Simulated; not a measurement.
# Os3Au: one candidate structure

Aim: relax Os3Au from this start, Li3N type (P6/mmm, No. 191), and see where it ends.

Method: DFT PBE, scalar-relativistic, plane waves, PAW.

**1. Starting point**

The structure is hexagonal, space group P6/mmm (No. 191). Conventional cell: a = 4.058 Å, b = 4.058 Å, c = 4.283 Å, α = 90.00°, β = 90.00°, γ = 120.00°. Os (site symmetry 6/mmm) has 2 Au at 2.14 Å as nearest neighbours. Os (site symmetry -6m2) is surrounded by 3 Au at 2.34 Å and 3 Os at 2.34 Å. Around Au (site symmetry 6/mmm) lie 8 Os at 2.14 to 2.34 Å.

As a file:

```
CELL_PARAMETERS angstrom
4.05796 0.00000 0.00000
-2.02898 3.51430 0.00000
0.00000 0.00000 4.28276
ATOMIC_POSITIONS crystal
Os 0.00000 0.00000 0.50000
Os 0.33333 0.66667 0.00000
Os 0.66667 0.33333 0.00000
Au 0.00000 0.00000 0.00000
```

This is candidate A: Li3N type (P6/mmm, No. 191).

**2. Quick check of gap, pressure and forces (candidate A)**

input.yaml

```yaml
crystal:
  lattice:
    - [4.0579643463, 0.0, 0.0]
    - [-2.0289821731, 3.5143002116, 0.0]
    - [0.0, 0.0, 4.2827602682]
  atoms:
    - { symbol: Os, position: [0.0, 0.0, 0.5] }
    - { symbol: Os, position: [0.3333333333, 0.6666666667, 0.0] }
    - { symbol: Os, position: [0.6666666667, 0.3333333333, 0.0] }
    - { symbol: Au, position: [0.0, 0.0, 0.0] }
basis:
  ecutwfc: 420
kpoints:
  mp_grid: { grid: [6, 6, 4] }
hamiltonian:
  xc: pbe
scf:
  occupations: { method: gaussian, width: 0.1 }
  lower_state_search: "off"
output:
  forces: true
  stress: true
  eigenvalues: true
```

Launch:

```
> dft run input.yaml --threads 1 --pin off --max-ram 2560MiB --backend cpu --events-out ev --progress --plain --runs-dir out
```

Output, cut to the lines that bear on the results:

```text
[...]
SCF converged after 8 iterations
Free energy (F): -47284.739174 eV
[...]
E sigma→0 (E₀):  -47284.727357 eV
Entropy (-TS):   -0.023636 eV (-5.909 meV/atom)
Fermi energy:    23.812288 eV
[...]
--- Forces (eV/Å), atoms counted from 1 ---
  atom   1  Os     0.00000000     0.00000000     0.00000000
  atom   2  Os    -0.00000000    -0.00000000     0.00000000
  atom   3  Os     0.00000000     0.00000000     0.00000000
  atom   4  Au     0.00000000     0.00000000     0.00000000
[...]
--- Stress (GPa, compression-positive) ---
      144.015627      -0.000000       0.000000
       -0.000000     144.015627       0.000000
        0.000000       0.000000     115.400870
  P = ⅓ Tr σ = 134.4774 GPa (1344.774 kbar)
--- Band table (eV; the first three rows and the last of 21) ---
[...]
```

Wall time 1.4 s (1 thread of Intel Xeon 6975P-C (Granite Rapids), shared host); peak memory 0.4 GiB.

Read-out: pressure 134.5 GPa, largest force 0.00 eV/Å, gap on this mesh none (metal). Stress or forces are large, so a loose relaxation on a coarse mesh comes first.

**3. A loose first relaxation (candidate A)**

input.yaml, as its differences from that of step 2:

```diff
@@ -23 +23,6 @@
   eigenvalues: true
+relax:
+  adjacent_minimum: "off"
+  f_tol: 0.04
+  max_steps: 70
+  cell: { stress_tol: 0.4 }
```

Launch:

```
> dft run input.yaml --threads 1 --pin off --max-ram 2560MiB --backend cpu --events-out ev --progress --plain --runs-dir out
```

Output:

```text
Warning: RAYON_NUM_THREADS=1 ignored (pool sized by the plan → 1); use --threads N
Engine: dft, x86_64-unknown-linux-gnu
Pseudopotentials: kind: paw
Pseudopotential: Os, paw, valence charge 16, recommended cutoff 420 eV (normal), Os.paw
Pseudopotential: Au, paw, valence charge 19, recommended cutoff 420 eV (normal), Au.paw
Functional definition: PBE
  parameter kappa = 0.804
  parameter beta = 0.06672455060314922
  exchange = pbe_x(kappa = kappa, mu = beta*pi^2/3)
  correlation = pbe_c(beta = beta)
Crystal: 4 atoms, lattice volume = 61.076 Å³
Basis set: ecut = 420 eV, 1203 PW (Γ), exchange–correlation on 60×60×60 points (8 copies of the dense FFT grid, shifted against one another)
Bands: 41, of which v1, the nominal top of the filled ones, is band 34 counted from 1 (33 counted from 0)
Symmetry: 24 space group operations
Space group: P6/mmm (ITA 191), of the structure as read, at distance tolerance 3.9e-5 Å
k-points: 21 of 144
Non-local potential: Os, projectors of the file, l = 0: 3, l = 1: 2, l = 2: 2, l = 3: 1
Non-local potential: Au, projectors of the file, l = 0: 3, l = 1: 2, l = 2: 2, l = 3: 1
PAW form: soft (Blöchl's): semilocal exchange-correlation on the pseudo side does not see the compensation charge
PAW one-centre angular grid: Os, 590 points (default); XC on 64 Gauss nodes
PAW one-centre angular grid: Au, 590 points (default); XC on 64 Gauss nodes
Initial density: superposition of atomic densities (neutral atoms: chi_scale 0, normalization atom), corrected by the library's trained network
Initial wavefunctions: pseudopotential atomic-orbital guess
Functional: x = pbe(κ = 0.804, μ = 0.2195149727645171), c = pbe(β = 0.06672455060314922)
SCF iter   1: F=—  HF=-47284.813908 eV  |F-HF|=—  |Δ(HF+E_count)|=         —  Δρ=2.50e-2  dr2=5.78e-1  ethr=1.77e-3  ⟨swp⟩=6.0  Hψ=3205  notcnv=0
preconditioner: auto → Kerker (q_TF=auto, 2.771 Å⁻¹)  [metal: Δε(μ)=0.035 eV  Ē_g=8.297 eV  σ=0.100 eV  W_gap=0.19  n_scr=20 (ndim 8)  ℏωp=28.1 eV  f_vac=0.000  D(μ)=4.56/eV (n_scr^D=58)]
SCF iter   2: F=—  HF=-47284.761199 eV  |F-HF|=—  |Δ(HF+E_count)|=   5.27e-2  Δρ=1.30e-2  dr2=1.61e-1  ethr=8.62e-4  ⟨swp⟩=1.0  Hψ=1029  notcnv=0
SCF iter   3: F=—  HF=-47284.739564 eV  |F-HF|=—  |Δ(HF+E_count)|=   2.16e-2  Δρ=2.03e-3  dr2=3.26e-3  ethr=2.40e-4  ⟨swp⟩=1.5  Hψ=854  notcnv=0
SCF iter   4: F=—  HF=-47284.739226 eV  |F-HF|=—  |Δ(HF+E_count)|=   3.38e-4  Δρ=5.23e-4  dr2=1.26e-4  ethr=4.87e-6  ⟨swp⟩=2.0  Hψ=1186  notcnv=0  defer=1
SCF iter   5: F=—  HF=-47284.739205 eV  |F-HF|=—  |Δ(HF+E_count)|=   2.09e-5  Δρ=1.46e-4  dr2=2.52e-5  ethr=1.88e-7  ⟨swp⟩=2.2  Hψ=1266  notcnv=0  defer=1
SCF iter   6: F=—  HF=-47284.739174 eV  |F-HF|=—  |Δ(HF+E_count)|=   3.04e-5  Δρ=4.69e-5  dr2=2.71e-6  ethr=3.75e-8  ⟨swp⟩=2.0  Hψ=1049  notcnv=0  defer=1
SCF iter   7: F=—  HF=-47284.739174 eV  |F-HF|=—  |Δ(HF+E_count)|=   6.67e-8  Δρ=1.22e-5  dr2=1.36e-7  ethr=4.04e-9  ⟨swp⟩=2.0  Hψ=1079  notcnv=0  defer=1
SCF iter   8: F=-47284.739174 eV  HF=-47284.739174 eV  |F-HF|=2.23e-9  |Δ(HF+E_count)|=   2.69e-8  Δρ=2.76e-6  dr2=3.49e-9  ethr=1.49e-10  ⟨swp⟩=9.6  Hψ=3313  notcnv=0
SCF 1 converged in 8 iterations: F = -47284.739174 eV  dr2 = 3.49e-9
relax step   1: F+E_penalty+E_count = -47284.73917446 eV  Δ(F+E_penalty+E_count) = +0.000e0 eV  max|allowed force component| = 9.021e-17 eV/Å  Δτ_max = 0.0000 Å  P = +134.477 GPa  Ω = 61.076 Å³  (8 SCF iters, dr2 threshold 1.00e-7 eV, accepted)
Crystal: 4 atoms, lattice volume = 70.284 Å³
Basis set: ecut = 420 eV, 1389 PW (Γ), exchange–correlation on 60×60×60 points (8 copies of the dense FFT grid, shifted against one another)
Initial density: handed on by an earlier stage of this run
Initial wavefunctions: those handed on with the density
iter 1 solved again at ethr=1.33e-3 eV; its pass at ethr=3.10e-3 eV (dr2=8.94e-1 eV) is discarded
SCF iter   1: F=—  HF=-47290.167424 eV  |F-HF|=—  |Δ(HF+E_count)|=         —  Δρ=2.47e-2  dr2=9.00e-1  ethr=1.33e-3  ⟨swp⟩=1.0  Hψ=4131  notcnv=0
preconditioner: auto → Kerker (q_TF=auto, 2.707 Å⁻¹)  [metal: Δε(μ)=0.025 eV  Ē_g=7.240 eV  σ=0.100 eV  W_gap=0.14  n_scr=20 (ndim 8)  ℏωp=26.2 eV  f_vac=0.002  D(μ)=5.27/eV (n_scr^D=58)]
SCF iter   2: F=—  HF=-47290.055164 eV  |F-HF|=—  |Δ(HF+E_count)|=   1.12e-1  Δρ=1.36e-2  dr2=2.71e-1  ethr=1.33e-3  ⟨swp⟩=1.9  Hψ=917  notcnv=0
SCF iter   3: F=—  HF=-47290.003849 eV  |F-HF|=—  |Δ(HF+E_count)|=   5.13e-2  Δρ=2.55e-3  dr2=6.49e-3  ethr=4.05e-4  ⟨swp⟩=2.0  Hψ=1294  notcnv=0  defer=12
SCF iter   4: F=—  HF=-47290.002807 eV  |F-HF|=—  |Δ(HF+E_count)|=   1.04e-3  Δρ=4.46e-4  dr2=1.47e-4  ethr=9.69e-6  ⟨swp⟩=2.1  Hψ=1377  notcnv=0  defer=12
SCF iter   5: F=—  HF=-47290.002788 eV  |F-HF|=—  |Δ(HF+E_count)|=   1.91e-5  Δρ=1.11e-4  dr2=1.02e-5  ethr=2.20e-7  ⟨swp⟩=2.0  Hψ=1143  notcnv=0  defer=12
SCF iter   6: F=—  HF=-47290.002791 eV  |F-HF|=—  |Δ(HF+E_count)|=   3.15e-6  Δρ=2.75e-5  dr2=6.33e-7  ethr=1.52e-8  ⟨swp⟩=2.0  Hψ=1117  notcnv=0  defer=12
SCF iter   7: F=-47290.002792 eV  HF=-47290.002792 eV  |F-HF|=2.25e-8  |Δ(HF+E_count)|=   3.83e-7  Δρ=8.98e-6  dr2=9.47e-8  ethr=5.97e-10  ⟨swp⟩=8.1  Hψ=3293  notcnv=0
SCF 2 converged in 7 iterations: F = -47290.002792 eV  dr2 = 9.47e-8
relax step   2: F+E_penalty+E_count = -47290.00279161 eV  Δ(F+E_penalty+E_count) = -5.264e0 eV  max|allowed force component| = 1.295e-16 eV/Å  Δτ_max = 0.0000 Å  P = +56.698 GPa  Ω = 70.284 Å³  energy of the carried Pulay correction = -5.788e-3 eV  (7 SCF iters, dr2 threshold 4.00e-7 eV, accepted)
Crystal: 4 atoms, lattice volume = 79.086 Å³
Basis set: ecut = 420 eV, 1545 PW (Γ), exchange–correlation on 60×60×60 points (8 copies of the dense FFT grid, shifted against one another)
iter 1 solved again at ethr=1.09e-3 eV; its pass at ethr=3.10e-3 eV (dr2=7.33e-1 eV) is discarded
SCF iter   1: F=—  HF=-47292.061655 eV  |F-HF|=—  |Δ(HF+E_count)|=         —  Δρ=2.10e-2  dr2=7.40e-1  ethr=1.09e-3  ⟨swp⟩=1.0  Hψ=3639  notcnv=0
preconditioner: auto → LDOS  [metal: Δε(μ)=0.071 eV  Ē_g=6.312 eV  σ=0.100 eV  W_gap=0.34  n_scr=20 (ndim 8)  ℏωp=24.7 eV  f_vac=0.017  D(μ)=7.70/eV (n_scr^D=84)  β→1.0]
SCF iter   2: F=—  HF=-47291.956660 eV  |F-HF|=—  |Δ(HF+E_count)|=   1.05e-1  Δρ=1.17e-2  dr2=1.29e-1  ethr=1.09e-3  ⟨swp⟩=2.1  Hψ=1244  notcnv=0
SCF iter   3: F=—  HF=-47291.938273 eV  |F-HF|=—  |Δ(HF+E_count)|=   1.84e-2  Δρ=4.39e-3  dr2=1.13e-2  ethr=1.93e-4  ⟨swp⟩=2.0  Hψ=1491  notcnv=0  defer=15
SCF iter   4: F=—  HF=-47291.934491 eV  |F-HF|=—  |Δ(HF+E_count)|=   3.78e-3  Δρ=8.81e-4  dr2=7.82e-4  ethr=1.69e-5  ⟨swp⟩=2.2  Hψ=1380  notcnv=0  defer=15
SCF iter   5: F=—  HF=-47291.934367 eV  |F-HF|=—  |Δ(HF+E_count)|=   1.24e-4  Δρ=1.92e-4  dr2=2.66e-5  ethr=1.17e-6  ⟨swp⟩=2.3  Hψ=1166  notcnv=0  defer=15
SCF iter   6: F=—  HF=-47291.934426 eV  |F-HF|=—  |Δ(HF+E_count)|=   5.88e-5  Δρ=4.21e-5  dr2=1.66e-6  ethr=3.97e-8  ⟨swp⟩=2.1  Hψ=1220  notcnv=0  defer=15
SCF iter   7: F=-47291.934425 eV  HF=-47291.934426 eV  |F-HF|=3.59e-8  |Δ(HF+E_count)|=   1.98e-7  Δρ=1.22e-5  dr2=1.10e-7  ethr=5.97e-10  ⟨swp⟩=8.4  Hψ=3360  notcnv=0
SCF 3 converged in 7 iterations: F = -47291.934425 eV  dr2 = 1.10e-7
relax step   3: F+E_penalty+E_count = -47291.93442550 eV  Δ(F+E_penalty+E_count) = -1.932e0 eV  max|allowed force component| = 3.469e-17 eV/Å  Δτ_max = 0.0000 Å  P = +17.556 GPa  Ω = 79.086 Å³  energy of the carried Pulay correction = -1.068e-2 eV  (7 SCF iters, dr2 threshold 4.00e-7 eV, accepted)
[... 13 lines left out ...]
relax step   4: F+E_penalty+E_count = -47292.26018287 eV  Δ(F+E_penalty+E_count) = -3.258e-1 eV  max|allowed force component| = 8.211e-17 eV/Å  Δτ_max = 0.0000 Å  P = -2.888 GPa  Ω = 86.862 Å³  energy of the carried Pulay correction = -1.455e-2 eV  (8 SCF iters, dr2 threshold 4.00e-7 eV, accepted)
[... 12 lines left out ...]
relax step   5: F+E_penalty+E_count = -47292.27307794 eV  Δ(F+E_penalty+E_count) = -1.290e-2 eV  max|allowed force component| = 8.327e-17 eV/Å  Δτ_max = 0.0000 Å  P = -0.382 GPa  Ω = 85.773 Å³  energy of the carried Pulay correction = -1.405e-2 eV  (7 SCF iters, dr2 threshold 4.00e-7 eV, accepted)
[... 9 lines left out ...]
relax step   6: F+E_penalty+E_count = -47292.27407282 eV  Δ(F+E_penalty+E_count) = -9.949e-4 eV  max|allowed force component| = 4.973e-17 eV/Å  Δτ_max = 0.0000 Å  P = +0.008 GPa  Ω = 85.670 Å³  energy of the carried Pulay correction = -1.402e-2 eV  (5 SCF iters, dr2 threshold 4.00e-7 eV, accepted)
[... 13 lines left out ...]
relax step   7: F+E_penalty+E_count = -47292.35863178 eV  Δ(F+E_penalty+E_count) = -8.456e-2 eV  max|allowed force component| = 8.327e-17 eV/Å  Δτ_max = 0.0000 Å  P = +2.016 GPa  Ω = 85.670 Å³  stress off target by 2.44e0 GPa  SCF on the basis re-selected at this cell (its energy is not comparable with the rows above)  (8 SCF iters)
[... 13 lines left out ...]
relax step   8: F+E_penalty+E_count = -47292.36564335 eV  Δ(F+E_penalty+E_count) = -7.012e-3 eV  max|allowed force component| = 2.313e-17 eV/Å  Δτ_max = 0.0000 Å  P = +0.309 GPa  Ω = 86.617 Å³  energy of the carried Pulay correction = -3.467e-4 eV  (7 SCF iters, dr2 threshold 4.00e-7 eV, accepted)
[... 10 lines left out ...]
relax step   9: F+E_penalty+E_count = -47292.36579936 eV  Δ(F+E_penalty+E_count) = -1.560e-4 eV  max|allowed force component| = 6.476e-17 eV/Å  Δτ_max = 0.0000 Å  P = +0.020 GPa  Ω = 86.794 Å³  energy of the carried Pulay correction = -4.154e-4 eV  (6 SCF iters, dr2 threshold 4.00e-7 eV, accepted)
iter 1 solved again at ethr=1.23e-7 eV; its pass at ethr=3.10e-3 eV (dr2=8.23e-5 eV) is discarded
SCF iter   1: F=—  HF=-47292.365920 eV  |F-HF|=—  |Δ(HF+E_count)|=         —  Δρ=1.71e-4  dr2=6.98e-7  ethr=1.23e-7  ⟨swp⟩=3.8  Hψ=5286  notcnv=0
preconditioner: auto → LDOS  [metal: Δε(μ)=0.021 eV  Ē_g=5.542 eV  σ=0.100 eV  W_gap=0.12  n_scr=22 (ndim 8)  ℏωp=23.6 eV  f_vac=0.034  D(μ)=8.60/eV (n_scr^D=108)  β→1.0]
SCF iter   2: F=—  HF=-47292.366183 eV  |F-HF|=—  |Δ(HF+E_count)|=   2.63e-4  Δρ=8.56e-6  dr2=4.32e-8  ethr=1.04e-9  ⟨swp⟩=2.0  Hψ=1547  notcnv=0
SCF iter   3: F=—  HF=-47292.366183 eV  |F-HF|=—  |Δ(HF+E_count)|=   7.72e-9  Δρ=6.24e-6  dr2=3.26e-8  ethr=6.44e-11  ⟨swp⟩=2.0  Hψ=1575  notcnv=0
SCF iter   4: F=—  HF=-47292.366183 eV  |F-HF|=—  |Δ(HF+E_count)|=   4.86e-9  Δρ=2.22e-6  dr2=6.26e-9  ethr=4.86e-11  ⟨swp⟩=1.0  Hψ=862  notcnv=0
SCF iter   5: F=-47292.366183 eV  HF=-47292.366183 eV  |F-HF|=1.45e-9  |Δ(HF+E_count)|=  5.38e-10  Δρ=1.36e-6  dr2=1.78e-9  ethr=3.82e-12  ⟨swp⟩=4.5  Hψ=2885  notcnv=0
SCF 10 converged in 5 iterations: F = -47292.366183 eV  dr2 = 1.78e-9
relax step  10: F+E_penalty+E_count = -47292.36618251 eV  Δ(F+E_penalty+E_count) = -3.832e-4 eV  max|allowed force component| = 7.864e-17 eV/Å  Δτ_max = 0.0000 Å  P = +0.008 GPa  Ω = 86.794 Å³  stress off target by 2.26e-2 GPa  SCF on the basis re-selected at this cell (its energy is not comparable with the rows above)  (5 SCF iters)
basis re-selected at this cell: Δ(F+E_penalty+E_count) = -3.832e-4 eV, ΔP = -0.012 GPa vs the last step (what re-selecting the basis moved, of the pressure what is left beyond the Pulay correction that the steps carried, after the strain that the cell walked since its last selection, with what the two solves' SCF thresholds leave and, on support functions, any second-order correction that the steps lacked; it is no measure of the basis error at this ecutwfc). This SCF's stress stands 2.26e-2 GPa from its target on what of the cell is left free (relax.cell.stress_tol is 4.00e-1 GPa) and its largest allowed force component is 7.86e-17 eV/Å (relax.f_tol is 4.00e-2 eV/Å): within both
SCF converged after 5 iterations
Free energy (F): -47292.366183 eV
Harris-Foulkes:  -47292.366183 eV  (|F-HF|=1.45e-9)
Internal energy: -47292.323186 eV  (E = F + TS)
E sigma→0 (E₀):  -47292.344684 eV
Entropy (-TS):   -0.042997 eV (-10.749 meV/atom)
Fermi energy:    14.986005 eV
--- Per-component energies (eV) ---
  E_band       = -1016.124535
  E_kinetic    = 2288.735343
  E_local      = -7496.005155  (includes V_loc(G=0)·N_el)
  E_nonlocal   = 63.297581
  E_hartree    = 3115.954579
  E_xc         = -1021.013310
  E_vxc        = -1117.511388  (∫ρ·V_xc dr)
  E_paw        = -36739.616134  (= ΣΔE_a)
  E_vpaw       = -986.550196  (= ΣTr[D̂ρ^β])
  E_aug_tail   = 0.001203  (compensation charges beyond the density's cutoff)
  E_ewald      = -7503.677294
  E_smearing   = -0.042997  (= −TS)
  E_closure    = 0.000000  (closes the sum)
  Σ components = -47292.366183   (vs F -47292.366183, Δ=0.00e0)
--- Forces (eV/Å), atoms counted from 1 ---
  atom   1  Os     0.00000000    -0.00000000     0.00000000
  atom   2  Os    -0.00000000     0.00000000    -0.00000000
  atom   3  Os     0.00000000    -0.00000000     0.00000000
  atom   4  Au     0.00000000    -0.00000000     0.00000000
  max |Σ_I F_I| component: 1.85e-17 eV/Å
--- Stress (GPa, compression-positive) ---
        0.000247      -0.000000      -0.000000
       -0.000000       0.000247       0.000000
       -0.000000       0.000000       0.022586
  P = ⅓ Tr σ = 0.0077 GPa (0.077 kbar)
--- Band table (eV; the first three rows and the last of 21) ---
  k-point 0: bands = ["-91.9693", "-71.1565", "-71.0781", "-70.5890", "-43.4981", "-43.3701", "-43.3701", "-30.8479", "-30.8479", "-30.5131", "-30.4443", "-30.3875", "-30.3157", "-30.3157", "-29.8228", "-29.8228", "5.8362", "7.1516", "8.6476", "8.6476", "9.2150", "9.2150", "11.5387", "11.8422", "11.8422", "12.4607", "12.4607", "12.6702", "12.6702", "14.4048", "14.4048", "14.7344", "15.0383", "15.0383", "15.2792", "15.5910", "15.5910", "15.7107", "19.1256", "21.7159", "21.7159"]
  k-point 1: bands = ["-91.9693", "-71.1565", "-71.0781", "-70.5892", "-43.4925", "-43.3701", "-43.3701", "-30.8479", "-30.8479", "-30.5120", "-30.4650", "-30.3876", "-30.3157", "-30.3157", "-29.8232", "-29.8232", "6.0088", "7.8653", "8.8845", "8.8845", "9.2320", "9.2320", "11.6634", "11.6634", "11.7507", "12.2480", "12.2480", "12.7012", "12.7012", "13.6084", "14.6407", "14.6407", "14.7032", "14.7032", "14.8633", "14.9137", "15.4678", "15.4678", "20.2214", "22.3540", "22.4793"]
  k-point 2: bands = ["-91.9693", "-71.1565", "-71.0781", "-70.5893", "-43.4870", "-43.3700", "-43.3700", "-30.8479", "-30.8479", "-30.5083", "-30.4880", "-30.3876", "-30.3155", "-30.3155", "-29.8236", "-29.8236", "6.1337", "9.1825", "9.1825", "9.2498", "9.2498", "9.3487", "11.0709", "11.4049", "11.4049", "12.0829", "12.0829", "12.7115", "12.7115", "13.0376", "13.4493", "14.3746", "14.3746", "14.8505", "14.8505", "15.0016", "15.4130", "15.4130", "20.5069", "22.9526", "23.0149"]
  k-point 20: bands = ["-91.9693", "-71.1175", "-71.1175", "-70.5893", "-43.4869", "-43.3688", "-43.3688", "-30.9125", "-30.5814", "-30.5814", "-30.4871", "-30.4487", "-30.4487", "-30.2559", "-29.8240", "-29.8240", "7.7181", "7.7181", "8.0614", "8.9685", "8.9685", "9.6709", "10.5344", "11.7073", "11.7073", "13.1342", "13.2538", "13.6489", "13.6489", "13.8516", "13.8516", "14.3002", "14.3002", "14.7124", "14.7124", "15.6277", "15.8085", "15.9699", "15.9699", "16.7863", "18.4658"]
--- Relaxed structure (8 steps of the walk, 8 accepted, 2 SCFs on fresh bases) ---
  F+E_penalty+E_count = -47292.36618251 eV   max|allowed force component| = 7.864e-17 eV/Å   (the final SCF, on the basis selected at the relaxed cell)
  cell:  # Å, volume = 86.7945 Å³
    - [4.526083863744515, -3.219780006495482e-11, 1.3230223157405333e-34]
    - [-2.263041931844374, 3.919703605677675, 1.4656110281512328e-32]
    - [1.3963127640829787e-34, 1.7941528149119338e-32, 4.892335798109375]
  atoms:
    - { symbol: Os, position: [-5.954526128134012e-36, -5.936954673199038e-35, 0.5] }
    - { symbol: Os, position: [0.33333333333333337, 0.6666666666666669, 0.0] }
    - { symbol: Os, position: [0.6666666666666669, 0.33333333333333337, 0.0] }
    - { symbol: Au, position: [2.0223109124844082e-35, -2.2834441050580566e-35, -8.236092143148846e-84] }
```

Run time: 19 s. Hardware: 1 thread of Intel Xeon 6975P-C (Granite Rapids), shared host; peak memory 0.45 GiB.

The steps of the relaxation:

| step | E - E(step 1) (eV/cell) | largest force component (eV/Å) | pressure (GPa) | volume (Å³) |
| --- | --- | --- | --- | --- |
| 1 | 0.0000 | 0.0000 | 134.48 | 61.08 |
| 2 | -5.2636 | 0.0000 | 56.70 | 70.28 |
| 3 | -7.1953 | 0.0000 | 17.56 | 79.09 |
| 4 | -7.5210 | 0.0000 | -2.89 | 86.86 |
| 5 | -7.5339 | 0.0000 | -0.38 | 85.77 |
| 6 | -7.5349 | 0.0000 | 0.01 | 85.67 |
| 7 | -7.6195 | 0.0000 | 2.02 | 85.67 |
| 8 | -7.6265 | 0.0000 | 0.31 | 86.62 |
| 9 | -7.6266 | 0.0000 | 0.02 | 86.79 |
| 10 | -7.6270 | 0.0000 | 0.01 | 86.79 |

Step 1 is the start. Steps 7, 10 each repeat the geometry before them on a plane-wave basis chosen anew, so the energy can jump there without any move.

|  | before | after | change |
| --- | --- | --- | --- |
| a (Å) | 4.058 | 4.526 | +11.5 % |
| b (Å) | 4.058 | 4.526 | +11.5 % |
| c (Å) | 4.283 | 4.892 | +14.2 % |
| volume (Å³/atom) | 15.27 | 21.70 | +42.1 % |
| shortest distance (Å) | 2.141 | 2.446 | +14.2 % |
| space group (0.01 Å) | P6/mmm | P6/mmm | same |

Forces and stress were held to the start's 24 operations: a distortion of lower symmetry was not tested.

(Continued in part 2 of 2.)
